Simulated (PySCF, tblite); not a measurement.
**C₅H₁₀BNO₂: geometry, infrared bands and NMR shifts**

What infrared bands and NMR shifts should C₅H₁₀BNO₂ (`CC(=O)NB1CCOC1`) show?

Computed with tblite 0.8.0 and PySCF 2.14.0, with density-fitted response routines of our own, on a single molecule in the gas phase. Atoms count from 0, in the outputs and in this text.

**1. Starting geometry**

19 atoms, charge 0, multiplicity 1; geometry from: force field or distance geometry start.

Bonds of the start (Å): C0–C1 1.51, C1–O2 1.27, C1–N3 1.43, N3–B4 1.52, B4–C5 1.61, C5–C6 1.51, C6–O7 1.38, O7–C8 1.38, C8–B4 1.58, C0–H9 1.12, C0–H10 1.10, C0–H11 1.09, N3–H12 1.04, C5–H13 1.10, C5–H14 1.10, C6–H15 1.12, C6–H16 1.10, C8–H17 1.11, C8–H18 1.09.

**2. Geometry optimisation with GFN2-xTB**

The job: settings as JSON, then the geometry in Å.

```
{"job": {"kind": "relax", "xc": "GFN2-xTB", "basis": "xTB"}, "charge": 0, "multiplicity": 1}
C      3.296500    -0.358400     0.122700
C      1.825300    -0.299500     0.472300
O      1.441200    -0.352700     1.679600
N      0.920900    -0.192700    -0.634300
B     -0.573600    -0.144600    -0.335300
C     -1.304600     1.269400    -0.120400
C     -2.630500     0.770800     0.416600
O     -2.265400    -0.276700     1.244900
C     -1.454300    -1.135600     0.525500
H      3.647600    -1.286600     0.644800
H      3.444100    -0.502800    -0.958700
H      3.781100     0.552700     0.484600
H      1.305900    -0.164700    -1.598800
H     -1.373200     1.747000    -1.111800
H     -0.776800     1.932900     0.582400
H     -3.200100     0.396700    -0.467200
H     -3.218900     1.559600     0.905500
H     -0.827100    -1.694000     1.255200
H     -2.048100    -1.811500    -0.084600
```

The run is started by

```console
OMP_NUM_THREADS=1 python probes_run.py task.json out
```

One launch serves the whole session: the jobs run in the order shown.

Output:

```text
step      E/eV     max force
  0    -763.68399    4.191
  1    -764.06283    3.594
  2    -764.25356    1.000
  3    -764.34243    0.734
  4    -764.39626    0.476
  5    -764.42705    0.372
  6    -764.45367    0.349
  7    -764.47355    0.458
  8    -764.49312    0.375
  9    -764.51070    0.311
 10    -764.52622    0.296
 11    -764.53939    0.294
 12    -764.55070    0.305
 13    -764.56210    0.317
 14    -764.57539    0.326
 15    -764.59027    0.269
 16    -764.60492    0.339
 17    -764.61943    0.310
 18    -764.63624    0.331
 19    -764.65601    0.385
 20    -764.68025    0.430
 21    -764.71136    0.455
 22    -764.74952    0.534
 23    -764.79116    0.432
 24    -764.82740    0.565
 25    -764.81522    1.309
 26    -764.87004    0.798
 27    -764.88416    0.292
 28    -764.90054    0.241
 29    -764.92526    0.667
 30    -764.93999    0.355
 31    -764.96408    0.301
 32    -764.98062    0.371
 33    -764.99174    0.468
 34    -765.00863    0.368
 35    -765.02042    0.299
 36    -765.04198    0.442
 37    -765.05223    0.459
 38    -765.06775    0.464
 39    -765.07479    0.246
 40    -765.08165    0.368
 41    -765.08803    0.232
 42    -765.09385    0.272
 43    -765.09714    0.163
 44    -765.10151    0.141
 45    -765.10600    0.167
 46    -765.10931    0.167
 47    -765.11182    0.135
 48    -765.11358    0.096
 49    -765.11503    0.078
 50    -765.11647    0.079
 51    -765.11774    0.089
 52    -765.11934    0.119
 53    -765.12140    0.115
 54    -765.12421    0.124
 55    -765.12728    0.130
 56    -765.13004    0.126
 57    -765.13234    0.114
 58    -765.13480    0.101
 59    -765.13724    0.086
 60    -765.13897    0.111
 61    -765.14005    0.066
 62    -765.14091    0.093
 63    -765.14186    0.113
 64    -765.14288    0.117
 65    -765.14398    0.102
 66    -765.14493    0.080
 67    -765.14575    0.060
 68    -765.14644    0.050
 69    -765.14707    0.052
 70    -765.14765    0.054
 71    -765.14817    0.052
 72    -765.14861    0.044
 73    -765.14896    0.046
 74    -765.14925    0.036
 75    -765.14946    0.034
 76    -765.14963    0.031
 77    -765.14984    0.035
 78    -765.15011    0.038
 79    -765.15045    0.048
 80    -765.15077    0.044
 81    -765.15104    0.032
 82    -765.15130    0.048
 83    -765.15167    0.058
 84    -765.15213    0.063
 85    -765.15257    0.055
 86    -765.15289    0.040
 87    -765.15319    0.044
 88    -765.15364    0.056
 89    -765.15444    0.080
 90    -765.15572    0.099
 91    -765.15723    0.090
 92    -765.15865    0.076
 93    -765.15966    0.086
 94    -765.16041    0.079
 95    -765.16097    0.070
 96    -765.16147    0.056
 97    -765.16168    0.029
 98    -765.16182    0.026
 99    -765.16192    0.025
100    -765.16201    0.027
101    -765.16210    0.024
102    -765.16216    0.015
103    -765.16220    0.010
104    -765.16222    0.009
```

Hardware: 1 thread of Arm Neoverse N1, shared host.

Step by step: (not every step is listed)

| step | energy from step 0 (eV) | largest force (eV/Å) |
| --- | --- | --- |
| 0 | 0.0000 | 4.1911 |
| 1 | -0.3788 | 3.5945 |
| 2 | -0.5696 | 0.9998 |
| 3 | -0.6584 | 0.7338 |
| 4 | -0.7123 | 0.4764 |
| 5 | -0.7431 | 0.3721 |
| 6 | -0.7697 | 0.3491 |
| 7 | -0.7896 | 0.4584 |
| 8 | -0.8091 | 0.3746 |
| 17 | -0.9354 | 0.3103 |
| 26 | -1.1861 | 0.7985 |
| 35 | -1.3364 | 0.2987 |
| 44 | -1.4175 | 0.1410 |
| 53 | -1.4374 | 0.1146 |
| 62 | -1.4569 | 0.0928 |
| 71 | -1.4642 | 0.0516 |
| 80 | -1.4668 | 0.0436 |
| 89 | -1.4705 | 0.0800 |
| 98 | -1.4778 | 0.0263 |
| 99 | -1.4779 | 0.0247 |
| 100 | -1.4780 | 0.0275 |
| 101 | -1.4781 | 0.0236 |
| 102 | -1.4782 | 0.0150 |
| 103 | -1.4782 | 0.0102 |
| 104 | -1.4782 | 0.0088 |

Close pairs (by a distance rule), those that changed most:

| bond | before (Å) | after (Å) | change (Å) |
| --- | --- | --- | --- |
| N3–B4 | 1.525 | 1.410 | -0.115 |
| C1–O2 | 1.268 | 1.203 | -0.065 |
| O7–C8 | 1.383 | 1.432 | +0.049 |
| C1–N3 | 1.433 | 1.386 | -0.047 |
| C0–H9 | 1.121 | 1.086 | -0.035 |
| C6–O7 | 1.384 | 1.412 | +0.028 |
| N3–H12 | 1.039 | 1.012 | -0.027 |
| C5–C6 | 1.515 | 1.540 | +0.025 |

The end geometry stands in the next job.

**3. Infrared spectrum with GFN2-xTB**

The job: settings as JSON, then the geometry in Å.

```
{"job": {"kind": "ir", "xc": "GFN2-xTB", "basis": "xTB"}, "charge": 0, "multiplicity": 1}
C      3.312679    -0.496832     0.042107
C      1.866965    -0.797531     0.367272
O      1.506000    -1.777447     0.964837
N      0.984346     0.169097    -0.089842
B     -0.418776     0.137357     0.046514
C     -1.452134     1.221942    -0.468058
C     -2.734440     0.783248     0.263612
O     -2.656153    -0.607021     0.498347
C     -1.294570    -0.972985     0.749434
H      3.945294    -1.279026     0.451080
H      3.449367    -0.453413    -1.036710
H      3.602664     0.460665     0.469926
H      1.424181     0.946933    -0.563882
H     -1.596993     1.135143    -1.547445
H     -1.217541     2.264767    -0.260201
H     -3.648913     0.959252    -0.306168
H     -2.809826     1.319233     1.223915
H     -1.114776    -1.011819     1.834940
H     -1.157177    -1.992310     0.383189
```

Output:

```text
mode    cm-1     km/mol
  1      56.5      0.59
  2      82.4      4.10
  3     106.0      0.07
  4     116.7      1.64
  5     153.4      1.11
  6     200.6      8.96
  7     304.4      3.74
  8     317.4      0.19
  9     334.2      0.17
 10     515.8     10.88
 11     573.5      8.71
 12     607.3     10.76
 13     644.8     11.23
 14     678.2     30.69
 15     721.1     39.95
 16     781.8      2.03
 17     832.6     60.09
 18     927.8      7.60
 19     934.7     35.24
 20     952.2     26.40
 21     990.0      7.82
 22    1001.8     36.05
 23    1002.4     42.49
 24    1057.8     10.41
 25    1103.6     90.56
 26    1138.7      9.70
 27    1154.5     15.13
 28    1186.3    139.77
 29    1195.2     30.56
 30    1235.8      9.07
 31    1241.3     20.30
 32    1310.1     49.56
 33    1320.0     18.13
 34    1369.1     31.95
 35    1390.7    774.03
 36    1445.7     32.38
 37    1452.8      1.02
 38    1453.5      8.10
 39    1465.6     11.08
 40    1488.0      0.16
 41    1773.4    364.97
 42    2832.7     72.31
 43    2848.4     50.29
 44    2962.8     28.13
 45    2971.1     14.93
 46    2973.3     56.82
 47    3004.9     36.87
 48    3025.1     12.17
 49    3028.4      7.66
 50    3069.1      6.48
 51    3414.2      0.59
```

Which atoms move in the most intense modes:

| cm⁻¹ | km/mol | atoms |
| --- | --- | --- |
| 833 | 60.1 | B4 21 %, C5 14 %, C8 13 %, H14 11 % |
| 1104 | 90.6 | B4 42 %, C8 10 % |
| 1186 | 139.8 | C1 35 %, H12 11 % |
| 1391 | 774.0 | N3 38 %, B4 32 %, H12 15 % |
| 1773 | 365.0 | C1 63 %, O2 35 % |
| 2833 | 72.3 | H16 90 % |
| 2848 | 50.3 | H17 89 % |
| 2973 | 56.8 | H15 72 %, H13 12 % |

**4. NMR shieldings: PBE0/pcSseg-1**

Same as in step 3 but for these lines:

```diff
@@ -1,2 +1,2 @@
-{"job": {"kind": "ir", "xc": "GFN2-xTB", "basis": "xTB"}, "charge": 0, "multiplicity": 1}
+{"job": {"kind": "nmr", "xc": "PBE0", "basis": "pcSseg-1"}, "charge": 0, "multiplicity": 1}
 C      3.312679    -0.496832     0.042107
```

Level: GIAO PBE0/pcSseg-1 NMR shielding, non-relativistic, gas phase.

Output:

```text
coarse grid: 15952 points
cycle   1  E = -425.8505079761  dE =  1.412e+00  |g| = 9.824e-01  |ddm| = 3.827e+00
cycle   2  E = -425.3762609969  dE =  4.742e-01  |g| = 1.856e+00  |ddm| = 2.588e+00
cycle   3  E = -426.0304116184  dE = -6.542e-01  |g| = 2.640e-01  |ddm| = 1.954e+00
cycle   4  E = -426.0436717486  dE = -1.326e-02  |g| = 9.119e-02  |ddm| = 2.497e-01
cycle   5  E = -426.0450303388  dE = -1.359e-03  |g| = 2.784e-02  |ddm| = 7.038e-02
cycle   6  E = -426.0451789049  dE = -1.486e-04  |g| = 6.658e-03  |ddm| = 2.238e-02
cycle   7  E = -426.0451867280  dE = -7.823e-06  |g| = 1.610e-03  |ddm| = 4.896e-03
final grid: 154376 points
cycle   8  E = -426.1157099792  dE = -2.119e-05  |g| = 1.752e-02  |ddm| = 3.061e-02
cycle   9  E = -426.1155914801  dE =  1.185e-04  |g| = 3.082e-02  |ddm| = 3.183e-02
cycle  10  E = -426.1157657241  dE = -1.742e-04  |g| = 3.582e-03  |ddm| = 2.256e-02
cycle  11  E = -426.1157682141  dE = -2.490e-06  |g| = 4.595e-04  |ddm| = 2.637e-03
cycle  12  E = -426.1157682473  dE = -3.321e-08  |g| = 1.910e-04  |ddm| = 4.996e-04
cycle  13  E = -426.1157682544  dE = -7.017e-09  |g| = 2.883e-05  |ddm| = 1.711e-04
cycle  14  E = -426.1157682545  dE = -1.644e-10  |g| = 9.848e-06  |ddm| = 3.435e-05
converged SCF energy = -426.1157682545

GIAO shielding tensors (ppm)
atom      isotropic    diamagn.    paramagn.     s11        s22        s33       span
  0 C      160.371     251.092     -90.721    133.981    153.242    193.890     59.909
  1 C       11.963     245.451    -233.488    -88.539     33.399     91.028    179.567
  2 O     -164.417     402.596    -567.012   -542.078   -277.075    325.903    867.981
  3 N       95.199     328.445    -233.245    -39.414    160.227    164.785    204.199
  4 B       42.429     193.005    -150.575     -9.849     35.964    101.173    111.023
  5 C      162.498     255.927     -93.429    142.738    170.579    174.178     31.440
  6 C      114.178     245.012    -130.835     71.997    103.343    167.193     95.196
  7 O      292.136     396.172    -104.036    208.976    293.890    373.542    164.566
  8 C      116.348     253.081    -136.733     85.114    100.177    163.753     78.639
  9 H       29.744      26.326       3.418     25.844     28.058     35.331      9.487
 10 H       29.526      28.660       0.866     26.122     28.827     33.629      7.508
 11 H       29.581      28.546       1.035     26.089     29.011     33.642      7.554
 12 H       24.771      36.069     -11.299     19.957     24.790     29.565      9.607
 13 H       30.299      32.376      -2.077     25.636     28.801     36.461     10.825
 14 H       30.751      32.646      -1.895     26.682     29.070     36.501      9.818
 15 H       27.284      28.353      -1.069     22.732     26.519     32.600      9.868
 16 H       27.919      29.621      -1.701     22.425     27.734     33.600     11.175
 17 H       27.687      31.466      -3.779     22.208     27.747     33.107     10.899
 18 H       27.175      32.084      -4.909     22.126     26.981     32.418     10.292
```

Wall time 80 s (1 thread of Arm Neoverse N1, shared host); peak memory 0.9 GiB.

Shifts follow as δ = σ(reference) − σ, with reference shieldings (ppm) from runs at the same level and on the same kind of geometry: 1H TMS 31.72, 13C TMS 186.9, 15N NH3 267.7, 17O H2O 336.1, 11B BF3·OEt2 100.1. The references are single molecules in the gas phase, so shifts against H2O, NH3, PH3, H3PO4 or CFCl3 are not on the usual liquid scales and can be off by tens of ppm. Atoms listed in one row are averaged.

| atoms | environment | σ (ppm) | δ (ppm) | δ scaled to CDCl3 |
| --- | --- | --- | --- | --- |
| C1 | amide carbonyl carbon | 12.0 | 175.0 | 168.8 |
| C6 | sp3 CH2 bonded to O | 114.2 | 72.7 | 69.1 |
| C8 | sp3 CH2 bonded to B and O | 116.3 | 70.6 | 67.0 |
| C0 | methyl carbon α to a carbonyl | 160.4 | 26.6 | 24.0 |
| C5 | sp3 CH2 bonded to B | 162.5 | 24.4 | 21.9 |
| H12 | hydrogen on an amide-type nitrogen | 24.77 | 6.95 | – |
| H17, H18 | hydrogen on an sp3 CH2 bonded to B and O | 27.43 | 4.29 | 4.15 |
| H15, H16 | hydrogen on an sp3 CH2 bonded to O | 27.60 | 4.12 | 3.99 |
| H9, H10, H11 | hydrogen on a methyl carbon α to a carbonyl | 29.62 | 2.10 | 2.09 |
| H13, H14 | hydrogen on an sp3 CH2 bonded to B | 30.52 | 1.19 | 1.23 |
| O2 | amide-type carbonyl oxygen | -164.4 | 500.5 | – |
| O7 | ether oxygen | 292.1 | 43.9 | – |
| N3 | amide-type nitrogen | 95.2 | 172.5 | – |
| B4 | boron bonded to 2 C, N, in a 5-membered ring | 42.4 | 57.6 | – |

The scaled column applies a straight-line fit of computed shieldings to shifts measured in CDCl3 (root-mean-square error 0.16 ppm for H, 1.9 ppm for C).

Charges from the same density, by scheme (e):

| atoms | Mulliken | IAO | Hirshfeld | ESP fit |
| --- | --- | --- | --- | --- |
| C0 | -0.28 | -0.48 | -0.12 | -0.64 |
| C1 | 0.34 | 0.46 | 0.20 | 0.93 |
| O2 | -0.38 | -0.45 | -0.24 | -0.59 |
| N3 | -0.48 | -0.39 | -0.16 | -0.96 |
| B4 | 0.52 | 0.30 | 0.19 | 0.64 |
| C5 | -0.52 | -0.44 | -0.15 | -0.49 |
| C6 | 0.08 | -0.04 | 0.00 | 0.22 |
| O7 | -0.53 | -0.41 | -0.17 | -0.50 |
| C8 | -0.13 | -0.21 | -0.08 | 0.08 |

Mayer bond orders: C0–C1 1.01, C1–O2 2.00, C1–N3 1.03, N3–B4 1.17, B4–C5 0.96, C5–C6 1.04, C6–O7 0.94, O7–C8 0.88, C8–B4 1.03.

Ring of atoms B4, C5, C6, O7, C8: NICS(0) -1.9, NICS(1) -2.3, NICS(1)zz -3.5 ppm (means of both faces).

The fields below are evaluated on a grid from the run's orbitals.

Frontier orbitals at PBE0/pcSseg-1, with the share of their density that lies nearest to each atom:

| orbital | energy (eV) | lies on |
| --- | --- | --- |
| HOMO | -6.75 | O7 63 %; H16, H17 about 9 % each |
| LUMO | -0.75 | B4 32 %; C1 25 %; O2 17 % |

ELF in a plane through or near 12 of the atoms.

Ten even steps from '0' (0.00) to '9' (1.00):
```
0000000000000000000000000000
0000000000000000000000000000
0000000000000000000000000000
0000000000000000010000000000
0000000000010001342000000000
0000000000698002675100000000
0000001100899003675200100000
0000015510799227335426840000
0000135441353738849789990000
0001562486652852757269990000
0004998492275613405358860000
0006999562130289737831100000
0002995047672041384572000000
0000440177486033257984000000
0000000389885037613763000000
0000000146641012100110000000
0000000011100000000000000000
0000000000000000000000000000
0000000000000000000000000000
0000000000000000000000000000
```
The map spans 13.4 Å across and 9.2 Å up, centred on the molecule. Atoms in the plane (x, y in Å): C0 (-3.3, 0.2), C1 (-2.0, -0.5), O2 (-1.8, -1.6), N3 (-0.9, 0.4), B4 (0.4, 0.1), C5 (1.7, 1.1), C6 (2.8, 0.1), O7 (2.5, -1.2), C8 (1.1, -1.3), H9 (-4.1, -0.5), H12 (-1.2, 1.4), H15 (3.8, 0.4).

On the surface of density 0.002 e/bohr³ the electrostatic potential runs from -1.90 V near O7 to 2.17 V near H12.

**5. What came out**

| quantity | value |
| --- | --- |
| strongest single infrared mode (GFN2-xTB) | 1391 cm⁻¹, 774 km/mol |
| zero-point energy (GFN2-xTB) | 95.4 kcal/mol |
| 13C shifts against TMS (PBE0/pcSseg-1) | 175.0, 72.7, 70.6, 26.6, 24.4 ppm |
| 1H shifts against TMS (PBE0/pcSseg-1, means over atoms taken as alike) | 6.95, 4.29, 4.12, 2.10, 1.19 ppm |
| 17O shifts against H2O (PBE0/pcSseg-1) | 500.5, 43.9 ppm |
| 15N shifts against NH3 (PBE0/pcSseg-1) | 172.5 ppm |
| 11B shifts against BF3·OEt2 (PBE0/pcSseg-1) | 57.6 ppm |
| surface potential, least and greatest | -1.90 V and 2.17 V |

**Reading.** Relaxing lowered the energy by 1.478 eV in 104 steps; the close pair that moved most is N3–B4, from 1.525 to 1.410 Å. No mode is imaginary among the 51: a minimum at this level. The strongest single mode, at 1391 cm⁻¹, is carried by N3, B4, H12. Unscaled tight-binding wavenumbers are off by several per cent, some by more. Its intensities can rank the bands wrongly. C1 (amide carbonyl carbon) lies farthest downfield among carbon, at 175.0 ppm; it is a carbonyl in resonance with an O or N lone pair, the region of acids, esters and amides. At PBE0/pcSseg-1: The largest span, 868 ppm, is at O2, where the paramagnetic term is -567 ppm. By nearest atom (PBE0/pcSseg-1), the HOMO sits on O7 63 %; H16, H17 about 9 % each and the LUMO on B4 32 %; C1 25 %.
